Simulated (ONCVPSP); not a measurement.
# An ONCV potential for Ga, from input to tests

Task: generate the file, and judge it by its errors in other configurations, its logarithmic derivatives, its ghosts and its cutoff.

The numbers are computed with ONCVPSP 4.0.1.1 (patched build) (PBE, scalar-relativistic, spin-unpolarised reference atom).

## Step 1: The atom and the settings

The settings as typed:

| Item | Value |
| --- | --- |
| element | gallium (Ga, Z = 31) |
| type | optimised norm-conserving Vanderbilt (ONCV) |
| frozen core | [Ne] |
| valence charge | 21 |
| reference configuration | 3s2 3p6 3d10 4s2 4p1 |
| partial waves | 3s+4s: rc 1.15 bohr, ncon 4, nbas 7, qcut 8.1 1/bohr, 2 projectors; 3p+4p: rc 1.30 bohr, ncon 3, nbas 6, qcut 10.1 1/bohr, 2 projectors; 3d: rc 1.15 bohr, ncon 4, nbas 9, qcut 13.7 1/bohr, local |
| local potential | the d channel |
| core correction | Teter function fitted to the true core (icmod 2), fcfact 0.55 |

The nodes and maxima of the atom's own shells, from an earlier all-electron run, set the scale for the radii.

All-electron outer shells of the reference configuration (PBE, scalar-relativistic, ld1.x):

| shell | level (eV) | outermost node (bohr) | outermost maximum (bohr) |
| --- | --- | --- | --- |
| 2s | -1262.33 | 0.07 | 0.18 |
| 2p | -1098.84 | – | 0.15 |
| 3s | -148.13 | 0.27 | 0.56 |
| 3p | -98.86 | 0.24 | 0.56 |
| 3d | -19.15 | – | 0.53 |
| 4s | -8.95 | 0.81 | 1.90 |
| 4p | -2.58 | 0.87 | 2.53 |

## Step 2: The generation run

Input file Ga.dat:

```
# ATOM AND REFERENCE CONFIGURATION
# atsym  z   nc   nv     iexc    psfile
  Ga 31.00    3    5        4      upf
#
#   n    l    f
    1    0    2.00
    2    0    2.00
    2    1    6.00
    3    0    2.00
    3    1    6.00
    3    2   10.00
    4    0    2.00
    4    1    1.00
#
# PSEUDOPOTENTIAL AND OPTIMIZATION
# lmax
    2
#
#   l,   rc,      ep,       ncon, nbas, qcut
    0    1.15    0.00    4    7    8.10
    1    1.30    0.00    3    6   10.10
    2    1.15    0.00    4    9   13.70
#
# LOCAL POTENTIAL
# lloc, lpopt,  rc(5),   dvloc0
    2    5    1.15    0.00
#
# VANDERBILT-KLEINMAN-BYLANDER PROJECTORs
# l, nproj, debl
    0    2    0.40
    1    2    1.00
    2    0    0.50
#
# MODEL CORE CHARGE
# icmod, fcfact, rcfact
    2    0.55    1.15
#
# LOG DERIVATIVE ANALYSIS
# epsh1, epsh2, depsh
   -7.00    5.00    0.04
#
# OUTPUT GRID
# rlmax, drl
    6.00    0.01
#
# TEST CONFIGURATIONS
# ncnf
    4
# nvcnf
#   n    l    f
    5
    3    0    2.00
    3    1    6.00
    3    2   10.00
    4    0    2.00
    4    1    0.00
#
    5
    3    0    2.00
    3    1    6.00
    3    2   10.00
    4    0    1.00
    4    1    0.00
#
    5
    3    0    2.00
    3    1    6.00
    3    2   10.00
    4    0    0.00
    4    1    0.00
#
    5
    3    0    2.00
    3    1    6.00
    3    2   10.00
    4    0    1.00
    4    1    2.00
#
```

Started as:

```sh
$ oncvpsp.x < Ga.dat > Ga.out
```

What the program wrote to Ga.out (without the consistency checks and plot data):

```text
ONCVPSP  (Optimized Norm-Conservinng Vanderbilt PSeudopotential)
scalar-relativistic version 4.0.1.1, modified

#   n    l    f        energy (Ha)
    1    0    2.00    -3.7594425E+02
    2    0    2.00    -4.6389588E+01
    2    1    6.00    -4.0381495E+01
    3    0    2.00    -5.4435284E+00
    3    1    6.00    -3.6330117E+00
    3    2   10.00    -7.0391502E-01
    4    0    2.00    -3.2885947E-01
    4    1    1.00    -9.4783800E-02

Reference configufation results
  iterations    31
  all-electron total energy (Ha)   -1.94393780D+03

Begin loop to  construct optimized pseudo wave functions
and semi-local pseudopoentials for all angular momenta

Calculating optimized projector #   1

 for l=   0

    Fraction of norm inside rc  0.962800
    Optimizing pswf for qcut=   8.11 a_B^-1,  ecut=  32.90 Ha
    Residual kinetic energy error=  1.57D-04 Ha

    Energy error per electron        Cutoff
         Ha          eV             Ha
         0.01000     0.27211       14.98
         0.00100     0.02721       18.96
         0.00010     0.00272       48.33
         0.00001     0.00027       95.60

Calculating optimized projector #   2

 for l=   0

    Fraction of norm inside rc  0.054387
    Optimizing pswf for qcut=   8.11 a_B^-1,  ecut=  32.90 Ha
    Residual kinetic energy error=  2.47D-04 Ha

    Energy error per electron        Cutoff
         Ha          eV             Ha
         0.01000     0.27211       11.59
         0.00100     0.02721       17.44
         0.00010     0.00272       52.87
         0.00001     0.00027      117.24

Calculating optimized projector #   1

 for l=   1

    Fraction of norm inside rc  0.969986
    Optimizing pswf for qcut=  10.09 a_B^-1,  ecut=  50.89 Ha
    Residual kinetic energy error=  7.79D-06 Ha

    Energy error per electron        Cutoff
         Ha          eV             Ha
         0.01000     0.27211       33.34
         0.00100     0.02721       39.98
         0.00010     0.00272       45.08
         0.00001     0.00027       50.29

Calculating optimized projector #   2

 for l=   1

    Fraction of norm inside rc  0.028621
    Optimizing pswf for qcut=  10.09 a_B^-1,  ecut=  50.89 Ha
    Residual kinetic energy error=  1.64D-06 Ha

    Energy error per electron        Cutoff
         Ha          eV             Ha
         0.01000     0.27211       23.51
         0.00100     0.02721       33.25
         0.00010     0.00272       40.95
         0.00001     0.00027       46.55

Calculating optimized projector #   1

 for l=   2

    Fraction of norm inside rc  0.820793
    Optimizing pswf for qcut=  13.69 a_B^-1,  ecut=  93.68 Ha
    Residual kinetic energy error=  5.83D-06 Ha

    Energy error per electron        Cutoff
         Ha          eV             Ha
         0.01000     0.27211       65.45
         0.00100     0.02721       76.12
         0.00010     0.00272       84.45
         0.00001     0.00027       91.55

Construct Vanderbilt / Kleinmman-Bylander projectors

B matrix Hermiticity error, ll=   0
   1   2    7.5800E-04

  Orthonormal projector coefficients -1.8710E+01  1.5406E+01

B matrix Hermiticity error, ll=   1
   1   2    3.0792E-04

  Orthonormal projector coefficients  9.7406E+00 -3.3446E+00

Model core correction analysis
  based on d2Exc/dn_idn_j

d2excae - all-electron derivatives

   -4.524654D-02   -4.219941D-02   -3.249989D-02   -2.267086D-03
   -8.816900D-04
   -4.219956D-02   -4.082531D-02   -3.209335D-02   -2.651579D-03
   -9.958199D-04
   -3.250021D-02   -3.209354D-02   -3.047205D-02   -5.957693D-03
   -2.348697D-03
   -2.266937D-03   -2.651326D-03   -5.956985D-03   -3.252014D-02
   -2.437352D-02
   -8.816791D-04   -9.957763D-04   -2.348232D-03   -2.437046D-02
   -2.832252D-02

d2excps - pseudofunction derivatives with no core correction

   -6.188122D-02   -4.198748D-02   -3.327413D-02   -3.806555D-03
   -1.056786D-03
   -4.198961D-02   -4.039668D-02   -3.479222D-02   -2.649224D-03
   -1.009355D-03
   -3.327482D-02   -3.479233D-02   -3.195282D-02   -5.825323D-03
   -2.390147D-03
   -3.807510D-03   -2.648969D-03   -5.824614D-03   -3.261618D-02
   -2.437622D-02
   -1.056863D-03   -1.009310D-03   -2.389683D-03   -2.437316D-02
   -2.832322D-02

rms 2nd derivative error    3.462932E-03

amplitude prefactor, scale prefactor
   12.2313    1.1668

d2excps - pseudofunction derivatives with core correction

   -4.147718D-02   -3.830843D-02   -3.247064D-02   -2.280016D-03
   -9.054197D-04
   -3.830842D-02   -3.928923D-02   -3.455012D-02   -2.375201D-03
   -9.611059D-04
   -3.247071D-02   -3.455021D-02   -3.200523D-02   -5.760066D-03
   -2.375848D-03
   -2.279860D-03   -2.374938D-03   -5.759355D-03   -3.250215D-02
   -2.436514D-02
   -9.054051D-04   -9.610600D-04   -2.375384D-03   -2.436208D-02
   -2.832124D-02

rms 2nd derivative error    1.568545E-03

Pseudoatom total energy -253.396351

Diagnostic tests using Vanderbilt-Kleinman-Bylander pseudopotentials
  1 or more projectors used as specified by nproj input data

   l    rcore       rmatch      e in        delta e   norm test  slope test

   0   1.1567361   1.1918571  -5.4435284   0.0000178   0.9997842   0.9997582
   0   1.1567361   1.1918571  -0.3288595   0.0000093   1.0000615   1.0000506

   1   1.3037487   1.3433333  -3.6330117  -0.0000156   1.0003001   1.0002864
   1   1.3037487   1.3433333  -0.0947838   0.0000046   1.0000455   1.0000425

   2   1.1567361   1.1918571  -0.7039150  -0.0000067   0.9999955   1.0000170

 Testing for bound ghosts
   n   l    E NL Schr. Eq   E Basis Diag.   E Cutoff

       0                      -11.333052    142.31  WARNING - GHOST(-)
   1   0       -5.443511       -5.443499    142.31
   2   0       -0.328850       -0.187560    142.31

   2   1       -3.633027       -3.632629     92.19
   3   1       -0.094779        0.086966     92.19

 Testing for highly-localized positive-energy ghosts
       l    <radius>/rc     E Basis Diag.   E Cutoff

Test configuration 0

   n   l     f        eae           eps        diff
   1   0  2.0000 -375.94425129
   2   0  2.0000  -46.38958798
   2   1  6.0000  -40.38149478
   3   0  2.0000   -5.44352838   -5.44351063    1.78D-05
   3   1  6.0000   -3.63301169   -3.63302733   -1.56D-05
   3   2 10.0000   -0.70391502   -0.70392173   -6.71D-06
   4   0  2.0000   -0.32885947   -0.32885012    9.34D-06
   4   1  1.0000   -0.09478380   -0.09477925    4.55D-06

    Total energies and differences
      AE_ref= -1.94393780D+03  AE_tst= -1.94393780D+03  dif=  0.00D+00
      PS_ref= -2.53396351D+02  PS_tst= -2.53396351D+02  dif= -2.02D-12
      PSP excitation error=  2.02D-12

Test configuration 1

   n   l     f        eae           eps        diff
   1   0  2.0000 -376.25088414
   2   0  2.0000  -46.69347132
   2   1  6.0000  -40.68571976
   3   0  2.0000   -5.74784119   -5.74758335    2.58D-04
   3   1  6.0000   -3.93746457   -3.93744416    2.04D-05
   3   2 10.0000   -1.00775638   -1.00785378   -9.74D-05
   4   0  2.0000   -0.60019325   -0.60016533    2.79D-05

    Total energies and differences
      AE_ref= -1.94393780D+03  AE_tst= -1.94372876D+03  dif=  2.09D-01
      PS_ref= -2.53396351D+02  PS_tst= -2.53187294D+02  dif=  2.09D-01
      PSP excitation error= -1.93D-05

Test configuration 2

   n   l     f        eae           eps        diff
   1   0  2.0000 -376.70002363
   2   0  2.0000  -47.13262576
   2   1  6.0000  -41.12570041
   3   0  2.0000   -6.19075951   -6.19229371   -1.53D-03
   3   1  6.0000   -4.38038008   -4.38120060   -8.21D-04
   3   2 10.0000   -1.44638641   -1.44728842   -9.02D-04
   4   0  1.0000   -0.95804225   -0.95805719   -1.49D-05

    Total energies and differences
      AE_ref= -1.94393780D+03  AE_tst= -1.94295231D+03  dif=  9.85D-01
      PS_ref= -2.53396351D+02  PS_tst= -2.52410768D+02  dif=  9.86D-01
      PSP excitation error= -9.16D-05

Test configuration 3

psatom: WARNING lschvkbb convergence error n,l,iter=   3   1   4
ea(ii),et,emin,emax -1.031131E-01 -1.134244E-01 -1.134244E-01 -1.134244E-01
run_config: WARNING for fully non-local PS atom, stg. 1
 WARNING no output for configuration 4

Test configuration 4

   n   l     f        eae           eps        diff
   1   0  2.0000 -376.01587995
   2   0  2.0000  -46.45782207
   2   1  6.0000  -40.44985786
   3   0  2.0000   -5.51466706   -5.51602222   -1.36D-03
   3   1  6.0000   -3.70410928   -3.70467516   -5.66D-04
   3   2 10.0000   -0.77302955   -0.77343279   -4.03D-04
   4   0  1.0000   -0.36910737   -0.36914238   -3.50D-05
   4   1  2.0000   -0.12305940   -0.12304989    9.51D-06

    Total energies and differences
      AE_ref= -1.94393780D+03  AE_tst= -1.94369754D+03  dif=  2.40D-01
      PS_ref= -2.53396351D+02  PS_tst= -2.53156047D+02  dif=  2.40D-01
      PSP excitation error= -4.18D-05
```


All-electron and pseudo partial waves u(r) = r·R(r), from the program's wave files:

```tsv
r (bohr)	3p AE	3p PS
0.065	-0.5107	0.0406
0.130	-0.6758	0.1562
0.195	-0.3449	0.3311
0.260	0.1603	0.5421
0.325	0.6280	0.7622
0.390	0.9753	0.9651
0.455	1.1901	1.1294
0.520	1.2916	1.2408
0.585	1.3076	1.2931
0.650	1.2658	1.2889
0.715	1.1882	1.2367
0.780	1.0910	1.1490
0.845	0.9855	1.0399
0.910	0.8794	0.9220
0.975	0.7772	0.8056
1.040	0.6817	0.6975
1.105	0.5944	0.6013
1.170	0.5157	0.5177
1.235	0.4456	0.4457
1.300	0.3838	0.3837
1.365	0.3297	0.3296
1.430	0.2825	0.2824
1.495	0.2415	0.2415
1.560	0.2062	0.2062
1.625	0.1758	0.1757
1.690	0.1497	0.1496
```

Densities times 4π (e/bohr³); a dash where the program caps the true core:

```tsv
r (bohr)	pseudo valence	true core	model core
0.065	32.2	–	1006
0.195	51.99	937.2	477.6
0.325	87.77	98.08	94.64
0.455	103.7	8.008	4.919
0.585	82.55	0.6067	0.002421
0.715	48.79	0.04522	0.004801
0.845	24.64	0.003391	0.001045
0.975	12.19	0.0002581	1.364e-05
1.105	6.43	2.006e-05	3.123e-05
1.235	3.66	1.614e-06	0
1.365	2.247	1e-07	0
1.495	1.479	0	0
1.625	1.037	0	0
```

## Step 3: Transferability, from the output's test configurations

1 test gave no usable energy difference (3s2 3p6 3d10 4s0 4p0).

Energies count from the reference configuration 3s2 3p6 3d10 4s2 4p1; the error is all-electron less pseudo.

| valence configuration | charge | ΔE all-electron (eV) | error AE − PS (meV) |
| --- | --- | --- | --- |
| 3s2 3p6 3d10 4s2 4p0 | +1 | 5.688 | -0.5 |
| 3s2 3p6 3d10 4s1 4p0 | +2 | 26.817 | -2.5 |
| 3s2 3p6 3d10 4s1 4p2 | 0 | 6.538 | -1.1 |

## Step 4: Logarithmic derivatives

Taken from the files of the generation run. The phase is arctan(r·R′/R) of the radial function R, unwrapped, with energies in Ha. A pole is an energy at which the radial function vanishes at the test radius. The pseudo phase is shifted by a multiple of π to meet the all-electron one at the reference energy. Levels narrower than the energy grid can be missing from the poles. The last column is the largest difference on the grid between −0.5 and +0.5 Ha.

| channel | radius (bohr) | reference (Ha) | poles AE | poles PS | window around the reference with phases within 0.05 rad (Ha) | largest difference near zero (rad) |
| --- | --- | --- | --- | --- | --- | --- |
| s | 1.17 | -0.33 | -4.85 | -4.84 | -6.2 to 2.0 | 0.002 |
| p | 1.32 | -0.09 | -3.28 | -3.28 | the whole range | 0.000 |
| d | 1.17 | -0.70 | 0.25 | 0.35 | -1.4 to 1.0 | 0.026 |

Phases (rad) along the scan:

```tsv
E (Ha)	d AE	d PS	p AE	p PS
-6.96	1.268	1.279	1.261	1.261
-6.32	1.246	1.260	1.224	1.224
-5.68	1.220	1.235	1.165	1.165
-5.04	1.185	1.204	1.048	1.048
-4.40	1.139	1.163	0.632	0.633
-3.76	1.073	1.103	-1.158	-1.158
-3.12	0.966	1.006	-1.632	-1.632
-2.48	0.765	0.822	-1.777	-1.777
-1.84	0.288	0.366	-1.874	-1.874
-1.20	-0.652	-0.628	-1.972	-1.972
-0.56	-1.262	-1.261	-2.096	-2.096
0.08	-1.524	-1.508	-2.283	-2.283
0.72	-1.676	-1.639	-2.602	-2.602
1.36	-1.796	-1.730	-3.124	-3.123
2.00	-1.918	-1.808	-3.690	-3.689
2.64	-2.073	-1.886	-4.062	-4.061
3.28	-2.305	-1.975	-4.272	-4.272
3.92	-2.697	-2.089	-4.400	-4.400
4.56	-3.271	-2.249	-4.484	-4.484
```

## Step 5: Plane-wave cutoff and ghosts

Read off the output, the cutoffs (Ha) at which the residual kinetic energy of the hardest occupied pseudo-wave falls to 1 and 0.1 mHa per electron: 76 Ha and 84 Ha.

The program's own ghost test: GHOST(-) flagged for s at -308.4 eV; no localised positive-energy state flagged.

Cutoff (Ha) at which the first wave of each channel reaches a given error (Ha per electron):

```tsv
error	s	p	d
1.0e-02	15.0	33.3	65.4
3.2e-03	16.9	36.7	71.1
1.0e-03	19.0	40.0	76.1
3.2e-04	26.4	42.7	80.5
1.0e-04	48.3	45.1	84.4
3.2e-05	85.1	47.5	87.9
1.0e-05	95.6	50.3	91.5
```

## Step 6: What came out

```
                                                quantity                                                 value
  cutoffs for 1 and 0.1 mHa per electron, occupied waves                                       76 Ha and 84 Ha
                                            bound ghosts                                       s at -308.39 eV
                                          GHOST(+) flags                                    none at low energy
                            largest test error (AE − PS)  -2.5 meV, for 3s2 3p6 3d10 4s1 4p0 (1 test unsolved)
largest phase difference near zero energy, channels read                                             0.026 rad
 rms error of d²Exc/dn², without and with the model core                                     3.46 and 1.57 mHa
```

In words: A bound ghost (s) makes it unfit for use: electrons can fall into a state that the atom doesn't have. The worst unpolarised test, 3s2 3p6 3d10 4s1 4p0, is off by 2.5 meV on 26.8 eV; by total energies transferability rates as very good where solved. Atomic tests can pass in spite of a ghost, since they solve only for the levels asked. Of the tests 1 gave no usable energy difference, which is a warning in itself. By its cutoff, 76 Ha for the looser tolerance, it is very hard. At the looser tolerance the 3d wave is the slowest; 3p needs 40 Ha. Near zero energy the phases of the channels with partial waves agree within 0.026 rad.

A run of the ONCVPSP calculation behind this took 2.4 s of wall time on one thread of Intel Xeon 6975P-C. The machine was shared with other jobs.
